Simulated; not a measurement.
# GeBi2S6: from a guess to a relaxed structure

Where does this trial cell of GeBi2S6 go when cell and atoms are let free?

Computed with an electronic-structure code (DFT PBE, scalar-relativistic, plane waves, PAW, unless a step's input says otherwise).

## Step 1: The starting structure

The structure is cubic, space group Fm-3m (No. 225). Conventional cell: a = 9.007 Å, b = 9.007 Å, c = 9.007 Å, α = 90.00°, β = 90.00°, γ = 90.00°. Ge (site symmetry m-3m) has 6 S at 2.22 Å as nearest neighbours. Bi (site symmetry -43m) is surrounded by 12 S at 3.18 Å. S (site symmetry 4mm) has 1 Ge at 2.22 Å and 4 Bi at 3.18 Å as nearest neighbours.

As a file:

```xyz
9
Lattice="0.0000 4.5035 4.5035 4.5035 0.0000 4.5035 4.5035 4.5035 0.0000" Properties=species:S:1:pos:R:3 pbc="T T T"
Ge    0.0000    0.0000    0.0000
Bi    2.2518    2.2518    2.2518
Bi    6.7553    6.7553    6.7553
S     2.2180    4.5035    4.5035
S     4.5035    2.2180    4.5035
S     4.5035    4.5035    2.2180
S     6.7891    4.5035    4.5035
S     4.5035    6.7891    4.5035
S     4.5035    4.5035    6.7891
```

The cell is invented: perovskite family, tilts a0a0a0, rock order on B (Fm-3m, No. 225). Lengths come from tabulated atomic sizes and are only a guess.

## Step 2: A first look at the guess

Input file input.yaml:

```yaml
crystal:
  lattice:
    - [0.0, 4.50355, 4.50355]
    - [4.50355, 0.0, 4.50355]
    - [4.50355, 4.50355, 0.0]
  atoms:
    - { symbol: Ge, position: [0.0, 0.0, 0.0] }
    - { symbol: Bi, position: [0.25, 0.25, 0.25] }
    - { symbol: Bi, position: [0.75, 0.75, 0.75] }
    - { symbol: S, position: [0.75375234, 0.24624766, 0.24624766] }
    - { symbol: S, position: [0.24624766, 0.75375234, 0.24624766] }
    - { symbol: S, position: [0.24624766, 0.24624766, 0.75375234] }
    - { symbol: S, position: [0.24624766, 0.75375234, 0.75375234] }
    - { symbol: S, position: [0.75375234, 0.24624766, 0.75375234] }
    - { symbol: S, position: [0.75375234, 0.75375234, 0.24624766] }
basis:
  ecutwfc: 420
kpoints:
  mp_grid: { grid: [4, 4, 4] }
hamiltonian:
  xc: pbe
scf:
  occupations: { method: gaussian, width: 0.1 }
  lower_state_search: "off"
output:
  forces: true
  stress: true
  eigenvalues: true
```

On the command line:

```sh
> dft run input.yaml --threads 1 --pin off --max-ram 2048MiB --backend cpu --events-out ev --progress --plain --runs-dir out
```

Log, shortened:

```text
[...]
SCF converged after 9 iterations
Free energy (F): -34497.950181 eV
[...]
E sigma→0 (E₀):  -34497.933502 eV
Entropy (-TS):   -0.033356 eV (-3.706 meV/atom)
Fermi energy:    9.165169 eV
[...]
--- Forces (eV/Å), atoms counted from 1 ---
  atom   1  Ge    -0.00000000     0.00000000    -0.00000000
  atom   2  Bi    -0.00000000     0.00000000    -0.00000000
  atom   3  Bi    -0.00000000     0.00000000    -0.00000000
  atom   4  S      1.70142139     0.00000000     0.00000000
  atom   5  S     -0.00000000     1.70142139    -0.00000000
  atom   6  S     -0.00000000    -0.00000000     1.70142139
  atom   7  S     -1.70142139    -0.00000000     0.00000000
  atom   8  S     -0.00000000    -1.70142139    -0.00000000
[...]
--- Stress (GPa, compression-positive) ---
        5.600197      -0.000000      -0.000000
       -0.000000       5.600197       0.000000
       -0.000000       0.000000       5.600197
  P = ⅓ Tr σ = 5.6002 GPa (56.002 kbar)
--- Band table (eV; the first three rows and the last of 8) ---
[...]
```

It took 5.1 s on 1 thread of Intel Xeon Platinum 8259CL at 2.50GHz (Skylake/Cascade Lake), shared host; peak memory 0.7 GiB.

The probe gives pressure 5.6 GPa, largest force 1.70 eV/Å, gap on this mesh none (metal). A guess like this is first relaxed loosely on the coarse mesh.

## Step 3: Rough relaxation on the coarse mesh

input.yaml, as its differences from that of step 2:

```diff
@@ -28 +28,6 @@
   eigenvalues: true
+relax:
+  adjacent_minimum: "off"
+  f_tol: 0.04
+  max_steps: 70
+  cell: { stress_tol: 0.4 }
```

On the command line:

```sh
> dft run input.yaml --threads 1 --pin off --max-ram 2048MiB --backend cpu --events-out ev --progress --plain --runs-dir out
```

Log:

```text
Warning: RAYON_NUM_THREADS=1 ignored (pool sized by the plan → 1); use --threads N
Engine: dft, x86_64-unknown-linux-gnu
Pseudopotentials: kind: paw
Pseudopotential: Ge, paw, valence charge 14, recommended cutoff 420 eV (normal), Ge.paw
Pseudopotential: Bi, paw, valence charge 15, recommended cutoff 420 eV (normal), Bi.paw
Pseudopotential: S, paw, valence charge 6, recommended cutoff 420 eV (normal), S.paw
Functional definition: PBE
  parameter kappa = 0.804
  parameter beta = 0.06672455060314922
  exchange = pbe_x(kappa = kappa, mu = beta*pi^2/3)
  correlation = pbe_c(beta = beta)
Crystal: 9 atoms, lattice volume = 182.682 Å³
Basis set: ecut = 420 eV, 3527 PW (Γ), exchange–correlation on 90×90×90 points (8 copies of the dense FFT grid, shifted against one another)
Bands: 49, of which v1, the nominal top of the filled ones, is band 40 counted from 1 (39 counted from 0)
Symmetry: 48 space group operations
Space group: Fm-3m (ITA 225), of the structure as read, at distance tolerance 5.7e-5 Å
k-points: 8 of 64
Non-local potential: Ge, projectors of the file, l = 0: 2, l = 1: 2, l = 2: 3, l = 3: 1
Non-local potential: Bi, projectors of the file, l = 0: 2, l = 1: 2, l = 2: 2, l = 3: 2
Non-local potential: S, projectors of the file, l = 0: 2, l = 1: 2, l = 2: 2
PAW form: soft (Blöchl's): semilocal exchange-correlation on the pseudo side does not see the compensation charge
PAW one-centre angular grid: Ge, 590 points (default); XC on 64 Gauss nodes
PAW one-centre angular grid: Bi, 590 points (default); XC on 64 Gauss nodes
PAW one-centre angular grid: S, 110 points (default); XC on 64 Gauss nodes
Initial density: superposition of atomic densities (neutral atoms: chi_scale 0, normalization atom), corrected by the library's trained network
Initial wavefunctions: pseudopotential atomic-orbital guess
Functional: x = pbe(κ = 0.804, μ = 0.2195149727645171), c = pbe(β = 0.06672455060314922)
SCF iter   1: F=—  HF=-34497.967161 eV  |F-HF|=—  |Δ(HF+E_count)|=         —  Δρ=5.43e-3  dr2=4.52e-2  ethr=1.77e-3  ⟨swp⟩=9.8  Hψ=1761  notcnv=0
preconditioner: auto → Kerker (q_TF=auto, 2.378 Å⁻¹)  [metal: Δε(μ)=0.024 eV  Ē_g=15.155 eV  σ=0.100 eV  W_gap=0.13  n_scr=50 (ndim 8)  ℏωp=24.6 eV  f_vac=0.000  D(μ)=6.13/eV (n_scr^D=58)]
SCF iter   2: F=—  HF=-34497.954079 eV  |F-HF|=—  |Δ(HF+E_count)|=   1.31e-2  Δρ=2.86e-3  dr2=1.46e-2  ethr=5.65e-5  ⟨swp⟩=2.0  Hψ=496  notcnv=0  defer=1
SCF iter   3: F=—  HF=-34497.951055 eV  |F-HF|=—  |Δ(HF+E_count)|=   3.02e-3  Δρ=8.23e-4  dr2=1.24e-3  ethr=1.83e-5  ⟨swp⟩=2.4  Hψ=639  notcnv=0  defer=1
SCF iter   4: F=—  HF=-34497.950109 eV  |F-HF|=—  |Δ(HF+E_count)|=   9.45e-4  Δρ=4.12e-4  dr2=3.59e-4  ethr=1.55e-6  ⟨swp⟩=2.0  Hψ=697  notcnv=0  defer=1
SCF iter   5: F=—  HF=-34497.950101 eV  |F-HF|=—  |Δ(HF+E_count)|=   8.06e-6  Δρ=1.42e-4  dr2=5.28e-5  ethr=4.49e-7  ⟨swp⟩=2.0  Hψ=593  notcnv=0  defer=1
SCF iter   6: F=—  HF=-34497.950175 eV  |F-HF|=—  |Δ(HF+E_count)|=   7.37e-5  Δρ=5.90e-5  dr2=9.56e-6  ethr=6.60e-8  ⟨swp⟩=2.5  Hψ=622  notcnv=0  defer=1
SCF iter   7: F=—  HF=-34497.950180 eV  |F-HF|=—  |Δ(HF+E_count)|=   5.20e-6  Δρ=1.80e-5  dr2=9.51e-7  ethr=1.20e-8  ⟨swp⟩=2.0  Hψ=698  notcnv=0  defer=1
SCF iter   8: F=—  HF=-34497.950181 eV  |F-HF|=—  |Δ(HF+E_count)|=   4.52e-7  Δρ=8.83e-6  dr2=1.06e-7  ethr=1.19e-9  ⟨swp⟩=2.0  Hψ=698  notcnv=0  defer=1
SCF iter   9: F=-34497.950181 eV  HF=-34497.950181 eV  |F-HF|=9.97e-10  |Δ(HF+E_count)|=   3.26e-8  Δρ=8.50e-7  dr2=1.65e-9  ethr=1.25e-10  ⟨swp⟩=10.0  Hψ=1589  notcnv=0
SCF 1 converged in 9 iterations: F = -34497.950181 eV  dr2 = 1.65e-9
relax step   1: F+E_penalty+E_count = -34497.95018070 eV  Δ(F+E_penalty+E_count) = +0.000e0 eV  max|allowed force component| = 1.701e0 eV/Å  Δτ_max = 0.0000 Å  P = +5.600 GPa  Ω = 182.682 Å³  (9 SCF iters, dr2 threshold 1.00e-7 eV, accepted)
Crystal: 9 atoms, lattice volume = 178.466 Å³
Basis set: ecut = 420 eV, 3479 PW (Γ), exchange–correlation on 90×90×90 points (8 copies of the dense FFT grid, shifted against one another)
Initial density: handed on by an earlier stage of this run
Initial wavefunctions: those handed on with the density
iter 1 solved again at ethr=9.79e-5 eV; its pass at ethr=3.10e-3 eV (dr2=7.83e-2 eV) is discarded
SCF iter   1: F=—  HF=-34498.428106 eV  |F-HF|=—  |Δ(HF+E_count)|=         —  Δρ=5.24e-3  dr2=8.00e-2  ethr=9.79e-5  ⟨swp⟩=1.1  Hψ=1846  notcnv=0
preconditioner: auto → Kerker (q_TF=auto, 2.387 Å⁻¹)  [metal: Δε(μ)=0.098 eV  Ē_g=15.054 eV  σ=0.100 eV  W_gap=0.47  n_scr=50 (ndim 8)  ℏωp=24.9 eV  f_vac=0.000  D(μ)=4.58/eV (n_scr^D=26)]
SCF iter   2: F=—  HF=-34498.419461 eV  |F-HF|=—  |Δ(HF+E_count)|=   8.65e-3  Δρ=3.16e-3  dr2=3.29e-2  ethr=9.79e-5  ⟨swp⟩=1.0  Hψ=392  notcnv=0
SCF iter   3: F=—  HF=-34498.413275 eV  |F-HF|=—  |Δ(HF+E_count)|=   6.19e-3  Δρ=6.12e-4  dr2=8.76e-4  ethr=4.11e-5  ⟨swp⟩=2.2  Hψ=712  notcnv=0
SCF iter   4: F=—  HF=-34498.412928 eV  |F-HF|=—  |Δ(HF+E_count)|=   3.47e-4  Δρ=3.06e-4  dr2=2.21e-4  ethr=1.10e-6  ⟨swp⟩=2.0  Hψ=689  notcnv=0
SCF iter   5: F=—  HF=-34498.412915 eV  |F-HF|=—  |Δ(HF+E_count)|=   1.31e-5  Δρ=8.77e-5  dr2=3.87e-5  ethr=2.76e-7  ⟨swp⟩=2.0  Hψ=679  notcnv=0
SCF iter   6: F=—  HF=-34498.412916 eV  |F-HF|=—  |Δ(HF+E_count)|=   1.63e-6  Δρ=2.83e-5  dr2=3.17e-6  ethr=4.84e-8  ⟨swp⟩=2.0  Hψ=534  notcnv=0
SCF iter   7: F=-34498.412917 eV  HF=-34498.412917 eV  |F-HF|=4.86e-8  |Δ(HF+E_count)|=   6.28e-7  Δρ=6.82e-6  dr2=1.36e-7  ethr=1.12e-9  ⟨swp⟩=6.4  Hψ=1551  notcnv=0
SCF 2 converged in 7 iterations: F = -34498.412917 eV  dr2 = 1.36e-7
relax step   2: F+E_penalty+E_count = -34498.41291688 eV  Δ(F+E_penalty+E_count) = -4.627e-1 eV  max|allowed force component| = 1.061e-1 eV/Å  Δτ_max = 0.1106 Å  P = +2.861 GPa  Ω = 178.466 Å³  energy of the carried Pulay correction = +6.302e-4 eV  (7 SCF iters, dr2 threshold 9.00e-7 eV, accepted)
Crystal: 9 atoms, lattice volume = 186.911 Å³
Basis set: ecut = 420 eV, 3695 PW (Γ), exchange–correlation on 90×90×90 points (8 copies of the dense FFT grid, shifted against one another)
iter 1 solved again at ethr=1.58e-5 eV; its pass at ethr=3.10e-3 eV (dr2=1.26e-2 eV) is discarded
SCF iter   1: F=—  HF=-34498.470832 eV  |F-HF|=—  |Δ(HF+E_count)|=         —  Δρ=1.52e-3  dr2=1.24e-2  ethr=1.58e-5  ⟨swp⟩=1.8  Hψ=1877  notcnv=0
preconditioner: auto → Kerker (q_TF=auto, 2.368 Å⁻¹)  [metal: Δε(μ)=0.036 eV  Ē_g=8.107 eV  σ=0.100 eV  W_gap=0.20  n_scr=50 (ndim 8)  ℏωp=19.2 eV  f_vac=0.000  D(μ)=6.29/eV (n_scr^D=58)]
SCF iter   2: F=—  HF=-34498.468914 eV  |F-HF|=—  |Δ(HF+E_count)|=   1.92e-3  Δρ=9.02e-4  dr2=4.68e-3  ethr=1.55e-5  ⟨swp⟩=1.0  Hψ=392  notcnv=0
SCF iter   3: F=—  HF=-34498.467954 eV  |F-HF|=—  |Δ(HF+E_count)|=   9.60e-4  Δρ=3.08e-4  dr2=2.87e-4  ethr=5.86e-6  ⟨swp⟩=2.0  Hψ=712  notcnv=0
SCF iter   4: F=—  HF=-34498.467970 eV  |F-HF|=—  |Δ(HF+E_count)|=   1.64e-5  Δρ=1.53e-4  dr2=5.92e-5  ethr=3.59e-7  ⟨swp⟩=2.0  Hψ=704  notcnv=0
SCF iter   5: F=—  HF=-34498.467985 eV  |F-HF|=—  |Δ(HF+E_count)|=   1.45e-5  Δρ=3.79e-5  dr2=4.29e-6  ethr=7.40e-8  ⟨swp⟩=2.0  Hψ=703  notcnv=0
SCF iter   6: F=-34498.467988 eV  HF=-34498.467988 eV  |F-HF|=2.86e-7  |Δ(HF+E_count)|=   2.88e-6  Δρ=1.32e-5  dr2=4.90e-7  ethr=1.12e-9  ⟨swp⟩=6.1  Hψ=1539  notcnv=0
SCF 3 converged in 6 iterations: F = -34498.467988 eV  dr2 = 4.90e-7
relax step   3: F+E_penalty+E_count = -34498.46798811 eV  Δ(F+E_penalty+E_count) = -5.507e-2 eV  max|allowed force component| = 2.941e-2 eV/Å  Δτ_max = 0.0158 Å  P = -0.347 GPa  Ω = 186.911 Å³  energy of the carried Pulay correction = -6.179e-4 eV  (6 SCF iters, dr2 threshold 9.00e-7 eV, accepted)
Initial wavefunctions: pseudopotential atomic-orbital guess (no wavefunctions were taken with the density)
iter 1 solved again at ethr=1.85e-7 eV; its pass at ethr=3.10e-3 eV (dr2=1.48e-4 eV) is discarded
SCF iter   1: F=—  HF=-34498.466526 eV  |F-HF|=—  |Δ(HF+E_count)|=         —  Δρ=3.46e-4  dr2=5.26e-6  ethr=1.85e-7  ⟨swp⟩=3.4  Hψ=2773  notcnv=0
preconditioner: auto → Kerker (q_TF=auto, 2.368 Å⁻¹)  [metal: Δε(μ)=0.035 eV  Ē_g=8.103 eV  σ=0.100 eV  W_gap=0.20  n_scr=50 (ndim 8)  ℏωp=19.2 eV  f_vac=0.000  D(μ)=6.26/eV (n_scr^D=58)]
SCF iter   2: F=—  HF=-34498.468045 eV  |F-HF|=—  |Δ(HF+E_count)|=   1.52e-3  Δρ=1.76e-4  dr2=1.52e-6  ethr=6.57e-9  ⟨swp⟩=2.0  Hψ=631  notcnv=0
SCF iter   3: F=—  HF=-34498.468524 eV  |F-HF|=—  |Δ(HF+E_count)|=   4.79e-4  Δρ=5.43e-6  dr2=7.62e-8  ethr=1.90e-9  ⟨swp⟩=2.1  Hψ=565  notcnv=0
SCF iter   4: F=—  HF=-34498.468524 eV  |F-HF|=—  |Δ(HF+E_count)|=   6.14e-8  Δρ=3.55e-6  dr2=3.39e-8  ethr=9.53e-11  ⟨swp⟩=2.0  Hψ=659  notcnv=0
SCF iter   5: F=—  HF=-34498.468524 eV  |F-HF|=—  |Δ(HF+E_count)|=   6.99e-8  Δρ=1.56e-6  dr2=9.49e-9  ethr=4.24e-11  ⟨swp⟩=2.0  Hψ=655  notcnv=0
SCF iter   6: F=-34498.468524 eV  HF=-34498.468524 eV  |F-HF|=5.09e-11  |Δ(HF+E_count)|=   4.85e-9  Δρ=5.20e-7  dr2=1.01e-9  ethr=7.20e-12  ⟨swp⟩=5.8  Hψ=1379  notcnv=0
SCF 4 converged in 6 iterations: F = -34498.468524 eV  dr2 = 1.01e-9
relax step   4: F+E_penalty+E_count = -34498.46852442 eV  Δ(F+E_penalty+E_count) = -5.363e-4 eV  max|allowed force component| = 2.938e-2 eV/Å  Δτ_max = 0.0000 Å  P = -0.349 GPa  Ω = 186.911 Å³  stress off target by 3.49e-1 GPa  SCF on the basis re-selected at this cell (its energy is not comparable with the rows above)  (6 SCF iters)
basis re-selected at this cell: Δ(F+E_penalty+E_count) = -5.363e-4 eV, ΔP = -0.002 GPa vs the last step (what re-selecting the basis moved, of the pressure what is left beyond the Pulay correction that the steps carried, after the strain that the cell walked since its last selection, with what the two solves' SCF thresholds leave and, on support functions, any second-order correction that the steps lacked; it is no measure of the basis error at this ecutwfc). This SCF's stress stands 3.49e-1 GPa from its target on what of the cell is left free (relax.cell.stress_tol is 4.00e-1 GPa) and its largest allowed force component is 2.94e-2 eV/Å (relax.f_tol is 4.00e-2 eV/Å): within both
SCF converged after 6 iterations
Free energy (F): -34498.468524 eV
Harris-Foulkes:  -34498.468524 eV  (|F-HF|=5.09e-11)
Internal energy: -34498.437224 eV  (E = F + TS)
E sigma→0 (E₀):  -34498.452874 eV
Entropy (-TS):   -0.031301 eV (-3.478 meV/atom)
Fermi energy:    8.836886 eV
--- Per-component energies (eV) ---
  E_band       = -291.843439
  E_kinetic    = 1344.360335
  E_local      = -6184.562494  (includes V_loc(G=0)·N_el)
  E_nonlocal   = 1719.766282
  E_hartree    = 2310.862878
  E_xc         = -956.900198
  E_vxc        = -872.526124  (∫ρ·V_xc dr)
  E_paw        = -26950.432500  (= ΣΔE_a)
  E_vpaw       = -920.607439  (= ΣTr[D̂ρ^β])
  E_aug_tail   = -0.000559  (compensation charges beyond the density's cutoff)
  E_ewald      = -5781.530968
  E_smearing   = -0.031301  (= −TS)
  E_closure    = -0.000000  (closes the sum)
  Σ components = -34498.468524   (vs F -34498.468524, Δ=0.00e0)
--- Forces (eV/Å), atoms counted from 1 ---
  atom   1  Ge     0.00000000     0.00000000    -0.00000000
  atom   2  Bi    -0.00000000    -0.00000000    -0.00000000
  atom   3  Bi     0.00000000     0.00000000     0.00000000
  atom   4  S      0.02937911    -0.00000000    -0.00000000
  atom   5  S     -0.00000000     0.02937911     0.00000000
  atom   6  S     -0.00000000    -0.00000000     0.02937911
  atom   7  S     -0.02937911     0.00000000    -0.00000000
  atom   8  S      0.00000000    -0.02937911    -0.00000000
  atom   9  S      0.00000000     0.00000000    -0.02937911
  max |Σ_I F_I| component: 1.73e-17 eV/Å
--- Stress (GPa, compression-positive) ---
       -0.348877       0.000000       0.000000
        0.000000      -0.348877      -0.000000
        0.000000       0.000000      -0.348877
  P = ⅓ Tr σ = -0.3489 GPa (-3.489 kbar)
--- Band table (eV; the first three rows and the last of 8) ---
  k-point 0: bands = ["-15.5921", "-15.5921", "-15.5279", "-15.5279", "-15.5279", "-14.6474", "-14.6474", "-14.6432", "-14.6432", "-14.6432", "-14.6357", "-14.6357", "-14.6357", "-14.6338", "-14.6338", "-6.0744", "-3.3342", "-3.3342", "-3.3342", "-2.2710", "-2.2710", "-1.6944", "-1.3211", "0.6782", "3.3943", "3.3943", "3.3943", "3.4510", "3.4510", "3.4510", "7.6856", "7.6856", "7.6856", "7.7211", "7.7211", "7.7211", "8.9214", "8.9214", "9.3896", "9.3896", "9.3896", "9.6323", "12.4524", "12.4524", "12.4524", "12.6620", "12.6620", "12.6620", "13.9831"]
  k-point 1: bands = ["-15.5921", "-15.5921", "-15.5279", "-15.5279", "-15.5278", "-14.6453", "-14.6453", "-14.6419", "-14.6418", "-14.6418", "-14.6367", "-14.6366", "-14.6366", "-14.6357", "-14.6357", "-5.8310", "-3.8921", "-3.2467", "-3.2467", "-2.4835", "-2.4835", "-1.8105", "-1.3826", "1.0290", "3.7054", "3.7740", "3.7740", "3.9899", "3.9899", "4.4719", "6.8608", "6.8608", "6.8727", "7.7259", "7.7259", "7.8828", "8.2962", "8.2962", "9.0683", "9.1146", "9.1146", "10.5174", "10.7551", "11.0083", "12.1128", "12.1128", "12.2572", "12.2572", "13.9638"]
  k-point 2: bands = ["-15.5921", "-15.5921", "-15.5279", "-15.5279", "-15.5278", "-14.6406", "-14.6406", "-14.6405", "-14.6405", "-14.6392", "-14.6391", "-14.6390", "-14.6390", "-14.6388", "-14.6388", "-5.3796", "-4.6105", "-3.0736", "-3.0736", "-2.7723", "-2.7723", "-1.8476", "-1.5305", "1.6002", "3.4534", "4.5182", "4.5182", "4.6209", "4.6209", "5.9687", "5.9687", "6.4906", "6.7871", "6.8212", "6.8212", "8.3851", "8.4326", "8.4326", "8.4497", "8.7298", "8.7965", "8.7965", "8.8732", "11.5904", "11.9078", "11.9078", "11.9302", "11.9302", "13.3975"]
  k-point 7: bands = ["-15.5921", "-15.5920", "-15.5279", "-15.5279", "-15.5279", "-14.6438", "-14.6438", "-14.6412", "-14.6411", "-14.6386", "-14.6386", "-14.6371", "-14.6371", "-14.6370", "-14.6369", "-5.1014", "-4.0513", "-3.9383", "-3.9383", "-2.6904", "-2.5805", "-1.5306", "-1.5306", "1.8494", "4.2652", "4.6831", "4.6831", "5.2871", "5.2871", "5.9519", "6.1288", "6.1718", "6.3223", "6.8484", "6.8484", "7.5488", "7.5488", "7.5603", "8.1664", "8.3569", "8.3569", "9.8174", "9.8459", "10.1208", "10.5009", "11.1819", "11.1819", "12.8632", "15.3957"]
--- Relaxed structure (3 steps of the walk, 3 accepted, 1 SCFs on fresh bases) ---
  F+E_penalty+E_count = -34498.46852442 eV   max|allowed force component| = 2.938e-2 eV/Å   (the final SCF, on the basis selected at the relaxed cell)
  cell:  # Å, volume = 186.9109 Å³
    - [-9.681206862501623e-34, 4.538039099491699, 4.538039099491699]
    - [4.538039099491699, 1.3757504488818088e-33, 4.538039099491699]
    - [4.538039099491699, 4.538039099491699, 9.171669659212057e-34]
  atoms:
    - { symbol: Ge, position: [-8.131793817854622e-19, 2.995924038156944e-19, 9.84375041108718e-19] }
    - { symbol: Bi, position: [0.25, 0.25, 0.25] }
    - { symbol: Bi, position: [0.75, 0.75, 0.75] }
    - { symbol: S, position: [0.743233271563229, 0.2567667284367709, 0.25676672843677095] }
    - { symbol: S, position: [0.2567667284367709, 0.743233271563229, 0.25676672843677095] }
    - { symbol: S, position: [0.25676672843677095, 0.25676672843677095, 0.743233271563229] }
    - { symbol: S, position: [0.25676672843677073, 0.7432332715632293, 0.7432332715632293] }
    - { symbol: S, position: [0.7432332715632293, 0.25676672843677073, 0.7432332715632293] }
    - { symbol: S, position: [0.7432332715632293, 0.7432332715632293, 0.25676672843677073] }
```

Run time: 20 s. Hardware: 1 thread of Intel Xeon Platinum 8259CL at 2.50GHz (Skylake/Cascade Lake), shared host; peak memory 0.72 GiB.

Step by step:

| step | energy from step 1 (eV/cell) | largest force component (eV/Å) | pressure (GPa) | volume (Å³) |
| --- | --- | --- | --- | --- |
| 1 | 0.0000 | 1.7014 | 5.60 | 182.68 |
| 2 | -0.4627 | 0.1061 | 2.86 | 178.47 |
| 3 | -0.5178 | 0.0294 | -0.35 | 186.91 |
| 4 | -0.5183 | 0.0294 | -0.35 | 186.91 |

Step 1 is the start. Step 4 repeats the geometry before it on a plane-wave basis chosen anew for that cell, so its energy need not be comparable with the rows above.

Lengths and angles in the start's conventional setting:

|  | before | after | change |
| --- | --- | --- | --- |
| a (Å) | 9.007 | 9.076 | +0.8 % |
| b (Å) | 9.007 | 9.076 | +0.8 % |
| c (Å) | 9.007 | 9.076 | +0.8 % |
| volume (Å³/atom) | 20.30 | 20.77 | +2.3 % |
| shortest distance (Å) | 2.218 | 2.330 | +5.1 % |
| space group (0.01 Å) | Fm-3m | Fm-3m | same |

Forces and stress were held to the start's 48 operations: a distortion of lower symmetry was not tested.

(Part 1 of 2 ends here.)
